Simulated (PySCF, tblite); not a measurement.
# C₇H₈BBrO: geometry, infrared bands and NMR shifts

What infrared bands and NMR shifts should C₇H₈BBrO (`C#CCCOBC#CCBr`) show?

Programs: tblite 0.8.0 and PySCF 2.14.0, with density-fitted response routines of our own. Each step states its level of theory. These are calculated values for one molecule in the gas phase, unless marked as measured. Atoms count from 0, in the outputs and in this text.

## Step 1: The starting structure

18 atoms, charge 0, multiplicity 1; geometry from: force field or distance geometry start.

Bonds of the start (Å): C0–C1 1.21, C1–C2 1.46, C2–C3 1.52, C3–O4 1.39, O4–B5 1.47, B5–C6 1.55, C6–C7 1.20, C7–C8 1.47, C8–Br9 1.92, C0–H10 1.06, C2–H11 1.12, C2–H12 1.12, C3–H13 1.10, C3–H14 1.13, B5–H15 1.21, C8–H16 1.12, C8–H17 1.11.

## Step 2: Optimising the geometry with GFN2-xTB

What the job is given:

```
{"job": {"kind": "relax", "xc": "GFN2-xTB", "basis": "xTB"}, "charge": 0, "multiplicity": 1}
C      2.896800     2.709700    -0.751400
C      2.535400     1.761300    -0.088000
C      2.112500     0.620200     0.715500
C      0.693000     0.244300     0.307200
O     -0.118200     1.341800     0.565100
B     -1.518300     1.093800     0.209700
C     -1.788700    -0.205500    -0.591900
C     -2.011600    -1.209600    -1.211400
C     -2.292100    -2.438800    -1.973100
Br    -2.398200    -3.886000    -0.716800
H      3.207100     3.543200    -1.336100
H      2.798100    -0.252400     0.564700
H      2.064400     0.847500     1.815600
H      0.646100    -0.092600    -0.736400
H      0.317200    -0.592000     0.973300
H     -2.338800     1.531800     0.979800
H     -3.275300    -2.391600    -2.499000
H     -1.538300    -2.618700    -2.768000
```

Launch:

```bash
$ OMP_NUM_THREADS=1 python probes_run.py task.json out
```

This one command runs all jobs of the session in turn.

Output:

```text
step      E/eV     max force
  0    -770.70356    3.793
  1    -770.96630    3.440
  2    -770.97389    4.445
  3    -771.20385    1.639
  4    -771.22844    2.191
  5    -771.30108    1.038
  6    -771.34579    0.667
  7    -771.37483    0.585
  8    -771.41465    0.587
  9    -771.44510    0.521
 10    -771.47301    0.491
 11    -771.49701    0.423
 12    -771.51729    0.271
 13    -771.53063    0.252
 14    -771.53836    0.216
 15    -771.54377    0.183
 16    -771.54836    0.140
 17    -771.55193    0.146
 18    -771.55473    0.129
 19    -771.55722    0.138
 20    -771.55947    0.128
 21    -771.56121    0.077
 22    -771.56241    0.073
 23    -771.56325    0.070
 24    -771.56393    0.063
 25    -771.56452    0.055
 26    -771.56503    0.046
 27    -771.56555    0.060
 28    -771.56618    0.065
 29    -771.56698    0.081
 30    -771.56782    0.078
 31    -771.56857    0.060
 32    -771.56924    0.051
 33    -771.56995    0.064
 34    -771.57075    0.085
 35    -771.57147    0.068
 36    -771.57202    0.052
 37    -771.57245    0.053
 38    -771.57289    0.059
 39    -771.57348    0.079
 40    -771.57426    0.080
 41    -771.57514    0.078
 42    -771.57594    0.070
 43    -771.57662    0.056
 44    -771.57730    0.062
 45    -771.57801    0.066
 46    -771.57879    0.078
 47    -771.57960    0.070
 48    -771.58042    0.071
 49    -771.58134    0.078
 50    -771.58244    0.078
 51    -771.58376    0.090
 52    -771.58516    0.095
 53    -771.58643    0.074
 54    -771.58742    0.080
 55    -771.58829    0.072
 56    -771.58936    0.096
 57    -771.59058    0.118
 58    -771.59163    0.088
 59    -771.59235    0.056
 60    -771.59285    0.055
 61    -771.59325    0.083
 62    -771.59371    0.067
 63    -771.59418    0.039
 64    -771.59442    0.042
 65    -771.59476    0.044
 66    -771.59510    0.046
 67    -771.59536    0.042
 68    -771.59557    0.040
 69    -771.59582    0.038
 70    -771.59623    0.042
 71    -771.59673    0.049
 72    -771.59717    0.050
 73    -771.59748    0.041
 74    -771.59773    0.038
 75    -771.59801    0.033
 76    -771.59828    0.038
 77    -771.59849    0.034
 78    -771.59864    0.025
 79    -771.59876    0.029
 80    -771.59889    0.027
 81    -771.59902    0.033
 82    -771.59912    0.023
 83    -771.59919    0.023
 84    -771.59924    0.023
 85    -771.59930    0.020
 86    -771.59938    0.027
 87    -771.59949    0.034
 88    -771.59959    0.029
 89    -771.59967    0.019
 90    -771.59973    0.019
 91    -771.59979    0.023
 92    -771.59988    0.027
 93    -771.60001    0.032
 94    -771.60020    0.037
 95    -771.60043    0.044
 96    -771.60075    0.042
 97    -771.60119    0.053
 98    -771.60174    0.051
 99    -771.60232    0.048
100    -771.60285    0.070
101    -771.60330    0.056
102    -771.60366    0.078
103    -771.60417    0.046
104    -771.60476    0.051
105    -771.60515    0.046
106    -771.60549    0.045
107    -771.60577    0.106
108    -771.60609    0.114
109    -771.60663    0.056
110    -771.60752    0.098
111    -771.60786    0.110
112    -771.60858    0.056
113    -771.60915    0.056
114    -771.61017    0.079
115    -771.61097    0.078
116    -771.61240    0.136
117    -771.61472    0.136
118    -771.61537    0.177
119    -771.61709    0.147
120    -771.61859    0.121
121    -771.62032    0.109
122    -771.62238    0.166
123    -771.62345    0.095
124    -771.62456    0.074
125    -771.62555    0.113
126    -771.62643    0.105
127    -771.62741    0.091
128    -771.62834    0.109
129    -771.62921    0.082
130    -771.62980    0.055
131    -771.63019    0.056
132    -771.63040    0.055
133    -771.63069    0.054
134    -771.63118    0.045
135    -771.63169    0.062
136    -771.63224    0.066
137    -771.63275    0.057
138    -771.63311    0.042
139    -771.63333    0.055
140    -771.63352    0.033
141    -771.63369    0.024
142    -771.63386    0.032
143    -771.63404    0.030
144    -771.63421    0.024
145    -771.63436    0.025
146    -771.63449    0.027
147    -771.63460    0.023
148    -771.63470    0.018
149    -771.63478    0.022
150    -771.63489    0.025
151    -771.63501    0.030
152    -771.63514    0.031
153    -771.63530    0.029
154    -771.63549    0.031
155    -771.63581    0.044
156    -771.63632    0.060
157    -771.63701    0.060
158    -771.63782    0.070
159    -771.63869    0.077
160    -771.63948    0.061
161    -771.63972    0.178
162    -771.64109    0.102
163    -771.64215    0.114
164    -771.64382    0.106
165    -771.64437    0.061
166    -771.64514    0.050
167    -771.64628    0.053
168    -771.64668    0.095
169    -771.64711    0.074
170    -771.64785    0.057
171    -771.64837    0.113
172    -771.64885    0.051
173    -771.64936    0.097
174    -771.65002    0.108
175    -771.65056    0.064
176    -771.64826    0.354
177    -771.65114    0.048
178    -771.65144    0.037
179    -771.65110    0.206
180    -771.65197    0.027
181    -771.65218    0.036
182    -771.65170    0.179
183    -771.65256    0.042
184    -771.65273    0.031
185    -771.65248    0.215
186    -771.65309    0.025
187    -771.65324    0.035
188    -771.65273    0.173
189    -771.65361    0.040
190    -771.65379    0.037
191    -771.65342    0.282
192    -771.65417    0.022
193    -771.65440    0.036
194    -771.65412    0.297
195    -771.65491    0.051
196    -771.65521    0.060
197    -771.65539    0.300
198    -771.65613    0.053
199    -771.65666    0.054
200    -771.65755    0.278
201    -771.65865    0.053
202    -771.66039    0.051
203    -771.66121    0.319
204    -771.66338    0.070
205    -771.66600    0.093
206    -771.66527    0.351
207    -771.66774    0.230
208    -771.66867    0.156
209    -771.66950    0.095
210    -771.66963    0.102
211    -771.67042    0.097
212    -771.67070    0.179
213    -771.67094    0.091
214    -771.67113    0.089
215    -771.67139    0.081
216    -771.67167    0.058
217    -771.67195    0.053
218    -771.67219    0.094
219    -771.67244    0.043
220    -771.67267    0.033
221    -771.67280    0.040
222    -771.67291    0.032
223    -771.67308    0.038
224    -771.67328    0.045
225    -771.67350    0.041
226    -771.67378    0.048
227    -771.67409    0.043
228    -771.67443    0.042
229    -771.67477    0.053
230    -771.67519    0.050
231    -771.67573    0.064
232    -771.67642    0.091
233    -771.67728    0.104
234    -771.67831    0.091
235    -771.67950    0.070
236    -771.68063    0.082
237    -771.68140    0.123
238    -771.68193    0.122
239    -771.68258    0.072
240    -771.68307    0.047
241    -771.68361    0.041
242    -771.68385    0.058
243    -771.68403    0.021
244    -771.68418    0.022
245    -771.68430    0.019
246    -771.68436    0.017
247    -771.68441    0.012
248    -771.68444    0.010
```

The steps of the relaxation: (not every step is listed)

| step | energy from step 0 (eV) | largest force (eV/Å) |
| --- | --- | --- |
| 0 | 0.0000 | 3.7929 |
| 1 | -0.2627 | 3.4396 |
| 2 | -0.2703 | 4.4450 |
| 3 | -0.5003 | 1.6389 |
| 4 | -0.5249 | 2.1908 |
| 5 | -0.5975 | 1.0376 |
| 6 | -0.6422 | 0.6667 |
| 7 | -0.6713 | 0.5853 |
| 8 | -0.7111 | 0.5870 |
| 31 | -0.8650 | 0.0604 |
| 54 | -0.8839 | 0.0802 |
| 77 | -0.8949 | 0.0337 |
| 100 | -0.8993 | 0.0700 |
| 123 | -0.9199 | 0.0945 |
| 146 | -0.9309 | 0.0266 |
| 169 | -0.9435 | 0.0743 |
| 192 | -0.9506 | 0.0221 |
| 215 | -0.9678 | 0.0814 |
| 238 | -0.9784 | 0.1224 |
| 243 | -0.9805 | 0.0215 |
| 244 | -0.9806 | 0.0220 |
| 245 | -0.9807 | 0.0191 |
| 246 | -0.9808 | 0.0168 |
| 247 | -0.9808 | 0.0119 |
| 248 | -0.9809 | 0.0101 |

Distances of close pairs at the start and the end, largest changes first:

| bond | before (Å) | after (Å) | change (Å) |
| --- | --- | --- | --- |
| O4–B5 | 1.466 | 1.326 | -0.139 |
| C8–Br9 | 1.919 | 1.984 | +0.065 |
| C7–C8 | 1.473 | 1.435 | -0.038 |
| C3–H14 | 1.133 | 1.097 | -0.037 |
| B5–H15 | 1.208 | 1.174 | -0.034 |
| C2–H12 | 1.124 | 1.094 | -0.031 |
| C2–H11 | 1.120 | 1.093 | -0.027 |
| C8–H16 | 1.116 | 1.091 | -0.025 |

The next job starts from the end point, and lists it.

## Step 3: Vibrational analysis with GFN2-xTB

What the job is given:

```
{"job": {"kind": "ir", "xc": "GFN2-xTB", "basis": "xTB"}, "charge": 0, "multiplicity": 1}
C      1.664424     0.860941    -1.720119
C      1.784575     0.799640    -0.531562
C      1.896894     0.718567     0.910618
C      0.598358     0.193887     1.541574
O     -0.424990     1.155524     1.446538
B     -1.386434     1.160013     0.533035
C     -1.547372     0.077733    -0.534258
C     -1.675174    -0.773792    -1.379534
C     -1.765193    -1.774137    -2.404251
Br     0.036880    -2.269198    -3.070206
H      1.577610     0.899413    -2.764491
H      2.716657     0.043780     1.171567
H      2.115200     1.711829     1.312541
H      0.301233    -0.740339     1.048765
H      0.762991     0.005436     2.609243
H     -2.146823     2.052082     0.591976
H     -2.203218    -2.698946    -2.026869
H     -2.314375    -1.416116    -3.275742
```

Output:

```text
mode    cm-1     km/mol
  1      -6.7      5.37
  2      35.6      1.04
  3      46.9      2.47
  4      56.0      0.94
  5     110.9      0.26
  6     135.0      0.40
  7     178.2      0.28
  8     245.0      4.29
  9     281.9      4.85
 10     298.3      1.34
 11     323.1      0.28
 12     362.6      7.47
 13     403.9      2.30
 14     515.7     12.08
 15     534.0      6.16
 16     578.4      7.11
 17     641.3     21.21
 18     676.6     33.49
 19     744.9     69.98
 20     762.8     14.82
 21     849.6      4.63
 22     854.3      0.70
 23     882.8      0.95
 24     981.8      5.56
 25    1048.9      9.71
 26    1059.1      1.38
 27    1074.4     41.68
 28    1108.0      0.20
 29    1145.4     26.46
 30    1178.6     19.37
 31    1196.1     65.25
 32    1223.1     12.82
 33    1309.9      5.13
 34    1319.1    138.94
 35    1355.2    249.21
 36    1394.8      1.62
 37    1429.5      1.39
 38    1461.0      4.90
 39    2298.4      9.43
 40    2312.2     48.24
 41    2610.1    167.39
 42    2909.7     32.54
 43    2925.4     43.79
 44    2957.6     28.71
 45    2967.8     26.90
 46    2971.5      1.52
 47    2974.1      5.47
 48    3401.9      4.39
```

Which atoms move in the most intense modes:

| cm⁻¹ | km/mol | atoms |
| --- | --- | --- |
| 745 | 70.0 | H15 62 %, B5 32 % |
| 1074 | 41.7 | H15 24 %, H12 14 %, C3 12 % |
| 1196 | 65.2 | H17 41 %, H16 33 %, C8 20 % |
| 1319 | 138.9 | H13 43 %, C3 16 %, B5 15 % |
| 1355 | 249.2 | B5 36 %, O4 26 %, H14 20 % |
| 2312 | 48.2 | C7 52 %, C6 47 % |
| 2610 | 167.4 | H15 92 % |
| 2925 | 43.8 | H14 80 %, H13 14 % |

## Step 4: NMR shieldings: PBE0/pcSseg-1

The job, as its differences from that of step 3:

```diff
@@ -1,2 +1,2 @@
-{"job": {"kind": "ir", "xc": "GFN2-xTB", "basis": "xTB"}, "charge": 0, "multiplicity": 1}
+{"job": {"kind": "nmr", "xc": "PBE0", "basis": "pcSseg-1"}, "charge": 0, "multiplicity": 1}
 C      1.664424     0.860941    -1.720119
```

Level: GIAO PBE0/pcSseg-1 NMR shielding, non-relativistic, gas phase.

Output:

```text
coarse grid: 73728 points
cycle   1  E = -2944.5252839695  dE =  1.784e-01  |g| = 9.553e-01  |ddm| = 4.406e+00
cycle   2  E = -2944.4035314979  dE =  1.218e-01  |g| = 1.081e+00  |ddm| = 1.566e+00
cycle   3  E = -2944.6012870286  dE = -1.978e-01  |g| = 3.893e-01  |ddm| = 1.084e+00
cycle   4  E = -2944.6307335289  dE = -2.945e-02  |g| = 1.328e-01  |ddm| = 3.514e-01
cycle   5  E = -2944.6344017142  dE = -3.668e-03  |g| = 4.806e-02  |ddm| = 1.202e-01
cycle   6  E = -2944.6348940997  dE = -4.924e-04  |g| = 1.031e-02  |ddm| = 4.186e-02
cycle   7  E = -2944.6349171854  dE = -2.309e-05  |g| = 3.762e-03  |ddm| = 1.229e-02
cycle   8  E = -2944.6349200645  dE = -2.879e-06  |g| = 1.533e-03  |ddm| = 3.311e-03
final grid: 156928 points
cycle   9  E = -2944.6348700266  dE =  1.913e-06  |g| = 3.198e-03  |ddm| = 4.749e-03
cycle  10  E = -2944.6348604192  dE =  9.607e-06  |g| = 6.998e-03  |ddm| = 7.062e-03
cycle  11  E = -2944.6348725563  dE = -1.214e-05  |g| = 3.238e-04  |ddm| = 4.756e-03
cycle  12  E = -2944.6348725814  dE = -2.513e-08  |g| = 7.089e-05  |ddm| = 3.436e-04
cycle  13  E = -2944.6348725826  dE = -1.121e-09  |g| = 1.693e-05  |ddm| = 6.146e-05
cycle  14  E = -2944.6348725826  dE = -5.730e-11  |g| = 6.543e-06  |ddm| = 1.637e-05
converged SCF energy = -2944.6348725826

GIAO shielding tensors (ppm)
atom      isotropic    diamagn.    paramagn.     s11        s22        s33       span
  0 C      104.654     258.050    -153.396     26.661     36.000    251.301    224.640
  1 C      100.253     266.429    -166.176      2.582     13.042    285.135    282.553
  2 C      161.190     250.971     -89.781    149.850    160.409    173.311     23.461
  3 C      115.084     248.663    -133.579     89.451    104.097    151.705     62.254
  4 O      125.539     393.530    -267.992    -62.203     84.180    354.639    416.842
  5 B       67.437     198.434    -130.996     45.784     53.992    102.536     56.752
  6 C       84.087     259.244    -175.157      2.527     10.994    238.740    236.213
  7 C       74.396     272.535    -198.139     -8.177     -2.360    233.726    241.902
  8 C      154.520     252.338     -97.818    130.988    154.507    178.064     47.076
  9 Br    2124.380    3125.516   -1001.136   1504.759   1851.792   3016.590   1511.831
 10 H       30.176      35.035      -4.859     23.929     27.678     38.921     14.992
 11 H       29.232      28.133       1.099     24.175     27.810     35.711     11.536
 12 H       28.951      27.541       1.410     24.336     27.267     35.251     10.916
 13 H       26.800      32.953      -6.153     24.874     26.587     28.937      4.063
 14 H       27.374      29.801      -2.427     23.017     26.739     32.366      9.350
 15 H       26.971      29.487      -2.515     24.272     26.614     30.028      5.756
 16 H       27.406      29.242      -1.836     20.560     26.482     35.177     14.617
 17 H       27.328      28.419      -1.091     20.337     26.441     35.206     14.869
```

It took 60 s on 1 thread of Arm Neoverse V2, shared host; peak memory 0.98 GiB.

The references, computed at this level on geometries of the same kind, shield at (ppm): 1H TMS 31.72, 13C TMS 186.9, 17O H2O 336.1, 11B BF3·OEt2 100.1, 79Br HBr 2622. Their shielding less the atom's gives the shift. The references are single molecules in the gas phase, so shifts against H2O, NH3, PH3, H3PO4 or CFCl3 are not on the usual liquid scales and can be off by tens of ppm. Atoms listed in one row are averaged.

| atoms | environment | σ (ppm) | δ (ppm) | δ scaled to CDCl3 |
| --- | --- | --- | --- | --- |
| C7 | alkyne carbon | 74.4 | 112.5 | 107.9 |
| C6 | alkyne carbon | 84.1 | 102.8 | 98.5 |
| C1 | alkyne carbon | 100.3 | 86.7 | 82.7 |
| C0 | terminal alkyne carbon | 104.7 | 82.3 | 78.4 |
| C3 | sp3 CH2 bonded to O | 115.1 | 71.8 | 68.2 |
| C8 | propargylic sp3 CH2 bonded to Br | 154.5 | 32.4 | 14.9 |
| C2 | propargylic sp3 CH2 | 161.2 | 25.7 | 23.2 |
| H15 | hydrogen on a boron bonded to C, O | 26.97 | 4.75 | – |
| H13, H14 | hydrogen on an sp3 CH2 bonded to O | 27.09 | 4.63 | 4.47 |
| H16, H17 | hydrogen on a propargylic sp3 CH2 bonded to Br | 27.37 | 4.35 | 4.21 |
| H11, H12 | hydrogen on a propargylic sp3 CH2 | 29.09 | 2.63 | 2.58 |
| H10 | hydrogen on a terminal alkyne carbon | 30.18 | 1.54 | 1.56 |
| O4 | oxygen bonded to C, B | 125.5 | 210.5 | – |
| B5 | boron bonded to C, O, H | 67.4 | 32.6 | – |
| Br9 | bromine bonded to C | 2124 | 498 | – |

The scaled column applies a straight-line fit of computed shieldings to shifts measured in CDCl3, with any fitted terms for Cl, Br or S neighbours (root-mean-square error 0.16 ppm for H, 1.9 ppm for C).

Charges from the same density, by scheme (e):

| atoms | Mulliken | IAO | Hirshfeld | ESP fit |
| --- | --- | --- | --- | --- |
| C0 | -0.33 | -0.23 | -0.12 | -0.43 |
| C1 | 0.11 | -0.03 | -0.04 | 0.07 |
| C2 | -0.16 | -0.28 | -0.05 | -0.32 |
| C3 | 0.05 | -0.04 | 0.02 | 0.37 |
| O4 | -0.46 | -0.34 | -0.14 | -0.52 |
| B5 | 0.39 | 0.23 | 0.18 | 0.73 |
| C6 | -0.23 | -0.16 | -0.12 | -0.68 |
| C7 | 0.01 | -0.01 | -0.03 | 0.47 |
| C8 | -0.22 | -0.30 | -0.03 | -0.67 |
| Br9 | -0.16 | -0.06 | -0.04 | -0.05 |

Mayer bond orders: C0–C1 2.57, C1–C2 1.06, C2–C3 1.05, C3–O4 0.87, O4–B5 1.25, B5–C6 1.04, C6–C7 2.49, C7–C8 1.06, C8–Br9 1.05.

## Step 5: Results

| quantity | value |
| --- | --- |
| strongest single infrared mode (GFN2-xTB) | 1355 cm⁻¹, 249 km/mol |
| zero-point energy (GFN2-xTB) | 80.2 kcal/mol |
| 13C shifts against TMS (PBE0/pcSseg-1) | 112.5, 102.8, 86.7, 82.3, 71.8, 32.4, 25.7 ppm |
| 1H shifts against TMS (PBE0/pcSseg-1, means over atoms taken as alike) | 4.75, 4.63, 4.35, 2.63, 1.54 ppm |
| 17O shifts against H2O (PBE0/pcSseg-1) | 210.5 ppm |
| 11B shifts against BF3·OEt2 (PBE0/pcSseg-1) | 32.6 ppm |
| 79Br shifts against HBr (PBE0/pcSseg-1) | 498 ppm |

What this shows: Over 248 steps the energy fell by 0.981 eV; of the close pairs, O4–B5 changed most, 1.466 to 1.326 Å. The lowest mode is slightly imaginary (7i cm⁻¹), a soft motion within the noise of the Hessian, so the minimum is not strictly shown. The strongest single mode, at 1355 cm⁻¹, is spread over several atoms, B5, O4, H14 among them. GFN2-xTB is a fitted tight-binding method: band positions and strengths are rough. Its intensities can rank the bands wrongly. C8 stands next to heavy halogen, whose spin-orbit shielding this run leaves out, so the computed shift lies too far downfield, most of all for carbon beside Br or I. At PBE0/pcSseg-1: The largest span, 1512 ppm, is at Br9, where the paramagnetic term is -1001 ppm. Spin-orbit coupling is left out, which matters for shieldings and couplings at and beside the heavy atoms.
